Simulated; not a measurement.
# GaPtC4N4: one candidate of a structure search, part 3 of 4

Where does this trial cell of GaPtC4N4 go when cell and atoms are let free?

DFT PBE, scalar-relativistic, plane waves, PAW.

### 5 Coarse relaxation, continued

The end of the coarse run is made exact in the group found at a tolerance of 0.06 Å and reduced to its primitive cell.

The input, input.yaml:

```yaml
crystal:
  lattice:
    - [7.2896257153, 0.0, 0.0]
    - [0.0, 7.2896257153, 0.0]
    - [0.0, 0.0, 3.5806022353]
  atoms:
    - { symbol: Ga, position: [0.0, 0.0, 0.0] }
    - { symbol: Pt, position: [0.5, 0.5, 0.0] }
    - { symbol: C, position: [0.1974671827, 0.8025328173, 0.0] }
    - { symbol: C, position: [0.8025328173, 0.1974671827, 0.0] }
    - { symbol: C, position: [0.1974671827, 0.1974671827, 0.0] }
    - { symbol: C, position: [0.8025328173, 0.8025328173, 0.0] }
    - { symbol: "N", position: [0.3106271946, 0.6893728054, 0.0] }
    - { symbol: "N", position: [0.6893728054, 0.3106271946, 0.0] }
    - { symbol: "N", position: [0.3106271946, 0.3106271946, 0.0] }
    - { symbol: "N", position: [0.6893728054, 0.6893728054, 0.0] }
basis:
  ecutwfc: 420
kpoints:
  mp_grid: { grid: [4, 4, 6] }
hamiltonian:
  xc: pbe
scf:
  occupations: { method: gaussian, width: 0.1 }
  lower_state_search: "off"
output:
  forces: true
  stress: true
  eigenvalues: true
relax:
  adjacent_minimum: "off"
  f_tol: 0.04
  max_steps: 70
  cell: { stress_tol: 0.4 }
```

The run is started by

```sh
$ dft run input.yaml --threads 1 --pin off --max-ram 2560MiB --backend cpu --events-out ev --progress --plain --runs-dir out
```

Log:

```text
Warning: RAYON_NUM_THREADS=1 ignored (pool sized by the plan → 1); use --threads N
Engine: dft, aarch64-unknown-linux-gnu
Pseudopotentials: kind: paw
Pseudopotential: Ga, paw, valence charge 13, recommended cutoff 420 eV (normal), Ga.paw
Pseudopotential: Pt, paw, valence charge 18, recommended cutoff 420 eV (normal), Pt.paw
Pseudopotential: C, paw, valence charge 4, recommended cutoff 420 eV (normal), C.paw
Pseudopotential: N, paw, valence charge 5, recommended cutoff 420 eV (normal), N.paw
Functional definition: PBE
  parameter kappa = 0.804
  parameter beta = 0.06672455060314922
  exchange = pbe_x(kappa = kappa, mu = beta*pi^2/3)
  correlation = pbe_c(beta = beta)
Crystal: 10 atoms, lattice volume = 190.268 Å³
Basis set: ecut = 420 eV, 3691 PW (Γ), exchange–correlation on 100×100×48 points (8 copies of the dense FFT grid, shifted against one another)
Bands: 44, of which v1, the nominal top of the filled ones, is band 34 counted from 1 (33 counted from 0)
Symmetry: 16 space group operations
Space group: P4/mmm (ITA 123), of the structure as read, at distance tolerance 5.8e-5 Å
k-points: 24 of 96
Non-local potential: Ga, projectors of the file, l = 0: 2, l = 1: 2, l = 2: 3, l = 3: 1
Non-local potential: Pt, projectors of the file, l = 0: 3, l = 1: 2, l = 2: 2, l = 3: 1
Non-local potential: C, projectors of the file, l = 0: 2, l = 1: 2, l = 2: 1
Non-local potential: N, projectors of the file, l = 0: 2, l = 1: 2, l = 2: 1
PAW form: soft (Blöchl's): semilocal exchange-correlation on the pseudo side does not see the compensation charge
PAW one-centre angular grid: Ga, 590 points (default); XC on 64 Gauss nodes
PAW one-centre angular grid: Pt, 590 points (default); XC on 64 Gauss nodes
PAW one-centre angular grid: C, 110 points (default); XC on 64 Gauss nodes
PAW one-centre angular grid: N, 110 points (default); XC on 64 Gauss nodes
Initial density: superposition of atomic densities (neutral atoms: chi_scale 0, normalization atom), corrected by the library's trained network
Initial wavefunctions: pseudopotential atomic-orbital guess
Functional: x = pbe(κ = 0.804, μ = 0.2195149727645171), c = pbe(β = 0.06672455060314922)
SCF iter   1: F=—  HF=-18840.695540 eV  |F-HF|=—  |Δ(HF+E_count)|=         —  Δρ=6.82e-3  dr2=2.12e-1  ethr=1.77e-3  ⟨swp⟩=6.0  Hψ=4497  notcnv=0
preconditioner: auto → Resta (q_TF=auto, 2.293 Å⁻¹)  ε∞=3.7  [insulator: Δε(μ)=0.604 eV  Ē_g=12.634 eV  σ=0.100 eV  W_gap=1.00  n_scr=38 (ndim 8)  ℏωp=20.7 eV  f_vac=0.259  D(μ)=0.00/eV (n_scr^D=0)  ε∞_Penn≈3.7]
SCF iter   2: F=—  HF=-18840.661753 eV  |F-HF|=—  |Δ(HF+E_count)|=   3.38e-2  Δρ=3.63e-3  dr2=5.03e-2  ethr=3.16e-4  ⟨swp⟩=2.0  Hψ=1702  notcnv=0  defer=39
SCF iter   3: F=—  HF=-18840.654953 eV  |F-HF|=—  |Δ(HF+E_count)|=   6.80e-3  Δρ=2.01e-3  dr2=1.13e-2  ethr=7.51e-5  ⟨swp⟩=2.0  Hψ=1651  notcnv=0  defer=39
SCF iter   4: F=—  HF=-18840.652075 eV  |F-HF|=—  |Δ(HF+E_count)|=   2.88e-3  Δρ=7.09e-4  dr2=1.72e-3  ethr=1.68e-5  ⟨swp⟩=2.0  Hψ=1570  notcnv=0  defer=39
SCF iter   5: F=—  HF=-18840.652087 eV  |F-HF|=—  |Δ(HF+E_count)|=   1.17e-5  Δρ=4.38e-4  dr2=4.33e-4  ethr=2.57e-6  ⟨swp⟩=2.0  Hψ=1676  notcnv=0  defer=39
SCF iter   6: F=—  HF=-18840.652032 eV  |F-HF|=—  |Δ(HF+E_count)|=   5.47e-5  Δρ=1.21e-4  dr2=3.96e-5  ethr=6.46e-7  ⟨swp⟩=2.0  Hψ=1559  notcnv=0  defer=40
SCF iter   7: F=—  HF=-18840.651852 eV  |F-HF|=—  |Δ(HF+E_count)|=   1.79e-4  Δρ=2.80e-5  dr2=2.72e-6  ethr=5.91e-8  ⟨swp⟩=2.0  Hψ=1495  notcnv=0  defer=72
SCF iter   8: F=—  HF=-18840.651852 eV  |F-HF|=—  |Δ(HF+E_count)|=   1.80e-8  Δρ=1.91e-5  dr2=1.03e-6  ethr=4.05e-9  ⟨swp⟩=2.0  Hψ=1538  notcnv=0  defer=73
SCF iter   9: F=-18840.651852 eV  HF=-18840.651852 eV  |F-HF|=1.48e-7  |Δ(HF+E_count)|=   3.61e-7  Δρ=5.76e-6  dr2=9.95e-8  ethr=1.49e-10  ⟨swp⟩=8.9  Hψ=5115  notcnv=0
SCF 1 converged in 9 iterations: F = -18840.651852 eV  dr2 = 9.95e-8
relax step   1: F+E_penalty+E_count = -18840.65185196 eV  Δ(F+E_penalty+E_count) = +0.000e0 eV  max|allowed force component| = 6.751e-2 eV/Å  Δτ_max = 0.0000 Å  P = -0.224 GPa  Ω = 190.268 Å³  (9 SCF iters, dr2 threshold 1.00e-7 eV, accepted)
Crystal: 10 atoms, lattice volume = 184.947 Å³
Basis set: ecut = 420 eV, 3603 PW (Γ), exchange–correlation on 100×100×48 points (8 copies of the dense FFT grid, shifted against one another)
Initial density: handed on by an earlier stage of this run
Initial wavefunctions: those handed on with the density
iter 1 solved again at ethr=5.64e-5 eV; its pass at ethr=3.10e-3 eV (dr2=3.78e-2 eV) is discarded
SCF iter   1: F=—  HF=-18840.688342 eV  |F-HF|=—  |Δ(HF+E_count)|=         —  Δρ=3.43e-3  dr2=3.90e-2  ethr=5.64e-5  ⟨swp⟩=1.8  Hψ=4851  notcnv=0
preconditioner: auto → Resta (q_TF=auto, 2.304 Å⁻¹)  ε∞=3.8  [insulator: Δε(μ)=0.705 eV  Ē_g=12.633 eV  σ=0.100 eV  W_gap=1.00  n_scr=38 (ndim 8)  ℏωp=21.0 eV  f_vac=0.244  D(μ)=0.00/eV (n_scr^D=0)  ε∞_Penn≈3.8]
SCF iter   2: F=—  HF=-18840.682033 eV  |F-HF|=—  |Δ(HF+E_count)|=   6.31e-3  Δρ=1.76e-3  dr2=6.94e-3  ethr=5.64e-5  ⟨swp⟩=2.0  Hψ=1539  notcnv=0
SCF iter   3: F=—  HF=-18840.681056 eV  |F-HF|=—  |Δ(HF+E_count)|=   9.77e-4  Δρ=7.87e-4  dr2=1.41e-3  ethr=1.04e-5  ⟨swp⟩=2.5  Hψ=1815  notcnv=0
SCF iter   4: F=—  HF=-18840.680944 eV  |F-HF|=—  |Δ(HF+E_count)|=   1.12e-4  Δρ=4.40e-4  dr2=4.48e-4  ethr=2.11e-6  ⟨swp⟩=2.3  Hψ=1569  notcnv=0
SCF iter   5: F=—  HF=-18840.680844 eV  |F-HF|=—  |Δ(HF+E_count)|=   1.00e-4  Δρ=1.13e-4  dr2=4.59e-5  ethr=6.69e-7  ⟨swp⟩=2.0  Hψ=1569  notcnv=0
SCF iter   6: F=—  HF=-18840.680841 eV  |F-HF|=—  |Δ(HF+E_count)|=   2.74e-6  Δρ=3.12e-5  dr2=3.39e-6  ethr=6.85e-8  ⟨swp⟩=2.3  Hψ=1721  notcnv=0
SCF iter   7: F=—  HF=-18840.680839 eV  |F-HF|=—  |Δ(HF+E_count)|=   1.72e-6  Δρ=2.18e-5  dr2=8.03e-7  ethr=1.49e-9  ⟨swp⟩=7.9  Hψ=5100  notcnv=0
SCF iter   8: F=-18840.680838 eV  HF=-18840.680838 eV  |F-HF|=2.50e-7  |Δ(HF+E_count)|=   1.11e-6  Δρ=6.24e-6  dr2=1.23e-7  ethr=1.20e-9  ⟨swp⟩=5.2  Hψ=4079  notcnv=0
SCF 2 converged in 8 iterations: F = -18840.680838 eV  dr2 = 1.23e-7
relax step   2: F+E_penalty+E_count = -18840.68083794 eV  Δ(F+E_penalty+E_count) = -2.899e-2 eV  max|allowed force component| = 3.365e-2 eV/Å  Δτ_max = 0.0005 Å  P = +0.013 GPa  Ω = 184.947 Å³  energy of the carried Pulay correction = +1.109e-2 eV  (8 SCF iters, dr2 threshold 1.00e-6 eV, accepted)
Initial wavefunctions: pseudopotential atomic-orbital guess (no wavefunctions were taken with the density)
iter 1 solved again at ethr=1.27e-7 eV; its pass at ethr=3.10e-3 eV (dr2=8.54e-5 eV) is discarded
SCF iter   1: F=—  HF=-18840.671637 eV  |F-HF|=—  |Δ(HF+E_count)|=         —  Δρ=1.43e-4  dr2=5.25e-6  ethr=1.27e-7  ⟨swp⟩=3.3  Hψ=7284  notcnv=0
preconditioner: auto → Resta (q_TF=auto, 2.304 Å⁻¹)  ε∞=3.8  [insulator: Δε(μ)=0.719 eV  Ē_g=12.613 eV  σ=0.100 eV  W_gap=1.00  n_scr=38 (ndim 8)  ℏωp=21.0 eV  f_vac=0.248  D(μ)=0.00/eV (n_scr^D=0)  ε∞_Penn≈3.8]
SCF iter   2: F=—  HF=-18840.671620 eV  |F-HF|=—  |Δ(HF+E_count)|=   1.63e-5  Δρ=7.53e-5  dr2=1.61e-6  ethr=7.84e-9  ⟨swp⟩=2.0  Hψ=1763  notcnv=0
SCF iter   3: F=—  HF=-18840.671626 eV  |F-HF|=—  |Δ(HF+E_count)|=   5.96e-6  Δρ=2.12e-5  dr2=6.03e-7  ethr=2.41e-9  ⟨swp⟩=2.0  Hψ=1763  notcnv=0
SCF iter   4: F=—  HF=-18840.671626 eV  |F-HF|=—  |Δ(HF+E_count)|=   1.27e-7  Δρ=4.81e-6  dr2=3.38e-8  ethr=9.00e-10  ⟨swp⟩=2.0  Hψ=1682  notcnv=0
SCF iter   5: F=—  HF=-18840.671626 eV  |F-HF|=—  |Δ(HF+E_count)|=   5.02e-9  Δρ=1.68e-6  dr2=7.29e-9  ethr=9.55e-12  ⟨swp⟩=5.9  Hψ=3961  notcnv=0
SCF iter   6: F=-18840.671626 eV  HF=-18840.671626 eV  |F-HF|=1.55e-9  |Δ(HF+E_count)|=   2.12e-9  Δρ=6.04e-7  dr2=1.37e-9  ethr=9.55e-12  ⟨swp⟩=4.0  Hψ=3299  notcnv=0
SCF 3 converged in 6 iterations: F = -18840.671626 eV  dr2 = 1.37e-9
relax step   3: F+E_penalty+E_count = -18840.67162627 eV  Δ(F+E_penalty+E_count) = +9.212e-3 eV  max|allowed force component| = 3.308e-2 eV/Å  Δτ_max = 0.0000 Å  P = -0.063 GPa  Ω = 184.947 Å³  stress off target by 3.34e-1 GPa  SCF on the basis re-selected at this cell (its energy is not comparable with the rows above)  (6 SCF iters)
basis re-selected at this cell: Δ(F+E_penalty+E_count) = +9.212e-3 eV, ΔP = -0.076 GPa vs the last step (what re-selecting the basis moved, of the pressure what is left beyond the Pulay correction that the steps carried, after the strain that the cell walked since its last selection, with what the two solves' SCF thresholds leave and, on support functions, any second-order correction that the steps lacked; it is no measure of the basis error at this ecutwfc). This SCF's stress stands 3.34e-1 GPa from its target on what of the cell is left free (relax.cell.stress_tol is 4.00e-1 GPa) and its largest allowed force component is 3.31e-2 eV/Å (relax.f_tol is 4.00e-2 eV/Å): within both
SCF converged after 6 iterations
Free energy (F): -18840.671626 eV
Harris-Foulkes:  -18840.671626 eV  (|F-HF|=1.55e-9)
Internal energy: -18840.671626 eV  (E = F + TS)
E sigma→0 (E₀):  -18840.671626 eV
Fermi energy:    3.862525 eV
--- Per-component energies (eV) ---
  E_band       = -831.350217
  E_kinetic    = 1607.719235
  E_local      = -8668.829671  (includes V_loc(G=0)·N_el)
  E_nonlocal   = 929.473919
  E_hartree    = 3497.463727
  E_xc         = -746.265487
  E_vxc        = -880.905958  (∫ρ·V_xc dr)
  E_paw        = -12355.539314  (= ΣΔE_a)
  E_vpaw       = -813.735397  (= ΣTr[D̂ρ^β])
  E_aug_tail   = 0.000437  (compensation charges beyond the density's cutoff)
  E_ewald      = -3104.694472
  E_smearing   = -0.000000  (= −TS)
  E_closure    = 0.000000  (closes the sum)
  Σ components = -18840.671626   (vs F -18840.671626, Δ=0.00e0)
--- Forces (eV/Å), atoms counted from 1 ---
  atom   1  Ga     0.00000000     0.00000000    -0.00000000
  atom   2  Pt     0.00000000     0.00000000    -0.00000000
  atom   3  C      0.02885120    -0.02885120    -0.00000000
  atom   4  C     -0.02885120     0.02885120     0.00000000
  atom   5  C      0.02885120     0.02885120     0.00000000
  atom   6  C     -0.02885120    -0.02885120    -0.00000000
  atom   7  N     -0.03307654     0.03307654     0.00000000
  atom   8  N      0.03307654    -0.03307654    -0.00000000
  atom   9  N     -0.03307654    -0.03307654     0.00000000
  atom  10  N      0.03307654     0.03307654    -0.00000000
  max |Σ_I F_I| component: 6.94e-18 eV/Å
--- Stress (GPa, compression-positive) ---
        0.072923       0.000000      -0.000000
        0.000000       0.072923       0.000000
       -0.000000       0.000000      -0.333911
  P = ⅓ Tr σ = -0.0627 GPa (-0.627 kbar)
--- Band table (eV; the first three rows and the last of 24) ---
  k-point 0: bands = ["-96.2225", "-50.8256", "-50.8256", "-49.6607", "-15.7970", "-15.5215", "-15.5067", "-15.5067", "-11.9828", "-11.9640", "-11.7907", "-11.7907", "-11.7039", "-7.8922", "-7.0579", "-5.9337", "-5.2875", "-5.2875", "-3.5939", "-2.6802", "-2.6802", "-1.8619", "-1.8619", "-1.4603", "-1.4603", "-1.3359", "-0.8920", "-0.8240", "-0.2869", "-0.2628", "0.2051", "1.1090", "1.1090", "5.3661", "5.5858", "5.8946", "5.9992", "6.6877", "6.6877", "7.9480", "7.9480", "7.9888", "8.1369", "8.8251"]
  k-point 1: bands = ["-96.2225", "-50.8253", "-50.8253", "-49.6641", "-15.7698", "-15.4999", "-15.4830", "-15.4830", "-11.9721", "-11.9626", "-11.7966", "-11.7966", "-11.7031", "-7.8194", "-7.0439", "-5.8223", "-5.2315", "-5.2315", "-3.5530", "-2.6531", "-2.6531", "-2.0553", "-2.0553", "-1.7070", "-1.4212", "-1.4212", "-1.1433", "-0.8015", "-0.1957", "0.2159", "0.2431", "0.9557", "0.9557", "4.2174", "5.9252", "5.9741", "6.0747", "6.7501", "6.7501", "7.4599", "7.4599", "7.6942", "8.5293", "8.8462"]
  k-point 2: bands = ["-96.2224", "-50.8249", "-50.8249", "-49.6708", "-15.7147", "-15.4563", "-15.4348", "-15.4348", "-11.9600", "-11.9508", "-11.8084", "-11.8084", "-11.7016", "-7.6743", "-7.0154", "-5.5482", "-5.1153", "-5.1153", "-3.4690", "-2.6679", "-2.6679", "-2.3335", "-2.3335", "-2.3229", "-1.5636", "-1.3500", "-1.3500", "-0.7547", "-0.0664", "0.3225", "0.6525", "0.6525", "1.2602", "2.7433", "5.9762", "6.2441", "6.6082", "6.6538", "6.6538", "6.9188", "6.9188", "7.1604", "7.5378", "8.8894"]
  k-point 23: bands = ["-96.2223", "-50.8247", "-50.8247", "-49.6742", "-15.6388", "-15.4841", "-15.4120", "-15.4120", "-11.9616", "-11.9384", "-11.8143", "-11.8143", "-11.7007", "-7.3504", "-7.2465", "-5.4092", "-4.9840", "-4.9840", "-3.2512", "-2.7740", "-2.7740", "-2.7157", "-2.7157", "-2.2765", "-2.2003", "-1.3190", "-1.0329", "-1.0329", "0.0827", "0.5016", "0.5016", "0.9529", "2.1611", "2.4853", "5.0433", "5.3916", "6.3467", "6.3535", "6.3535", "6.9112", "6.9112", "7.9648", "8.6258", "8.7639"]
--- Relaxed structure (2 steps of the walk, 2 accepted, 1 SCFs on fresh bases) ---
  F+E_penalty+E_count = -18840.67162627 eV   max|allowed force component| = 3.308e-2 eV/Å   (the final SCF, on the basis selected at the relaxed cell)
  cell:  # Å, volume = 184.9474 Å³
    - [7.292358873494211, 3.0511733506100475e-35, 0.0]
    - [3.0511733506100475e-35, 7.292358873494211, 0.0]
    - [0.0, 0.0, 3.4778597149339614]
  atoms:
    - { symbol: Ga, position: [2.974644281694468e-21, 7.436610704236186e-22, 0.0] }
    - { symbol: Pt, position: [0.5, 0.5, 0.0] }
    - { symbol: C, position: [0.19751536835983682, 0.8024846316401633, 0.0] }
    - { symbol: C, position: [0.8024846316401633, 0.19751536835983682, 0.0] }
    - { symbol: C, position: [0.19751536835983682, 0.19751536835983682, 0.0] }
    - { symbol: C, position: [0.8024846316401633, 0.8024846316401633, 0.0] }
    - { symbol: N, position: [0.31057753116564657, 0.6894224688343533, 0.0] }
    - { symbol: N, position: [0.6894224688343533, 0.31057753116564657, 0.0] }
    - { symbol: N, position: [0.31057753116564657, 0.31057753116564657, 0.0] }
    - { symbol: N, position: [0.6894224688343533, 0.6894224688343533, 0.0] }
```

It took 45 s on 1 thread of Arm Neoverse V1, shared host; peak memory 0.51 GiB.

The steps of the relaxation:

```
step  energy from step 1 (eV/cell)  largest force component (eV/Å)  pressure (GPa)  volume (Å³)
   1                        0.0000                          0.0675           -0.22       190.27
   2                       -0.0290                          0.0337            0.01       184.95
   3                       -0.0198                          0.0331           -0.06       184.95
```

Step 1 is the start. Step 3 repeats the geometry before it on a plane-wave basis chosen anew for that cell, so its energy need not be comparable with the rows above.

|  | before | after | change |
| --- | --- | --- | --- |
| a (Å) | 7.290 | 7.292 | 0.0 % |
| b (Å) | 7.290 | 7.292 | 0.0 % |
| c (Å) | 3.581 | 3.478 | -2.9 % |
| volume (Å³/atom) | 19.03 | 18.49 | -2.8 % |
| shortest distance (Å) | 1.167 | 1.166 | 0.0 % |
| space group (0.01 Å) | P4/mmm | P4/mmm | same |

The run keeps the 16 symmetry operations of the start, so it could not have lowered the symmetry.

### 6 Spin check on a coarse mesh

The input, input.yaml:

```yaml
crystal:
  lattice:
    - [7.2923588735, 0.0, 0.0]
    - [0.0, 7.2923588735, 0.0]
    - [0.0, 0.0, 3.4778597149]
  atoms:
    - { symbol: Ga, position: [0.0, 0.0, 0.0] }
    - { symbol: Pt, position: [0.5, 0.5, 0.0], spin: 1.0 }
    - { symbol: C, position: [0.1975153684, 0.8024846316, 0.0] }
    - { symbol: C, position: [0.8024846316, 0.1975153684, 0.0] }
    - { symbol: C, position: [0.1975153684, 0.1975153684, 0.0] }
    - { symbol: C, position: [0.8024846316, 0.8024846316, 0.0] }
    - { symbol: "N", position: [0.3105775312, 0.6894224688, 0.0] }
    - { symbol: "N", position: [0.6894224688, 0.3105775312, 0.0] }
    - { symbol: "N", position: [0.3105775312, 0.3105775312, 0.0] }
    - { symbol: "N", position: [0.6894224688, 0.6894224688, 0.0] }
basis:
  ecutwfc: 420
kpoints:
  mp_grid: { grid: [4, 4, 6] }
hamiltonian:
  xc: pbe
scf:
  occupations: { method: gaussian, width: 0.1 }
  lower_state_search: "off"
output:
  forces: true
  stress: true
  eigenvalues: true
  populations: true
magnetization:
  spin_polarized: true
```

The run is started by

```sh
$ dft run input.yaml --threads 1 --pin off --max-ram 2560MiB --backend cpu --events-out ev --progress --plain --runs-dir out
```

Log, shortened:

```text
[...]
SCF converged after 15 iterations
Magnetization: -0.0000 μB (33.5000 up, 33.5000 down)
Absolute magnetization: 0.0000 μB (∫|ρ↑−ρ↓|, with the PAW one-centre terms)
Spin contamination: 0.0000 ħ² per cell (⟨S²⟩ above its minimum at these occupations)
[...]
Free energy (F): -18840.671626 eV
[...]
E sigma→0 (E₀):  -18840.671626 eV
Fermi energy:    3.862540 eV
[...]
--- Forces (eV/Å), atoms counted from 1 ---
[...]
--- Löwdin populations: 10 sites ---
  site symbol       q [e]    m [muB]
     0     Ga     12.6964    -0.0000
     1     Pt     17.1668     0.0000
     2      C      3.9807     0.0000
     3      C      3.9807     0.0000
     4      C      3.9807     0.0000
     5      C      3.9807     0.0000
     6      N      5.1825    -0.0000
     7      N      5.1825    -0.0000
     8      N      5.1825    -0.0000
     9      N      5.1825    -0.0000
  spilling = 0.007226 (of n_electrons = 67.000000)
```

Run time: 42 s. Hardware: 1 thread of Arm Neoverse V1, shared host; peak memory 0.61 GiB.

Site by site:

```tsv
atom	Löwdin electrons
Ga1	12.70
Pt2	17.17
C3	3.98
C4	3.98
C5	3.98
C6	3.98
N7	5.18
N8	5.18
N9	5.18
N10	5.18
```

The Löwdin counts miss 0.48 of the 67 electrons, which the atomic orbitals do not span, so they are no charges.

The same cell is solved with trial moments on Pt. The largest site moment that stays is 0.00 μB and the cell's total 0.00 μB. The workflow keeps spin only above 0.25 μB on a site, so the next run goes without spin.

(Part 3 of 4 ends here.)
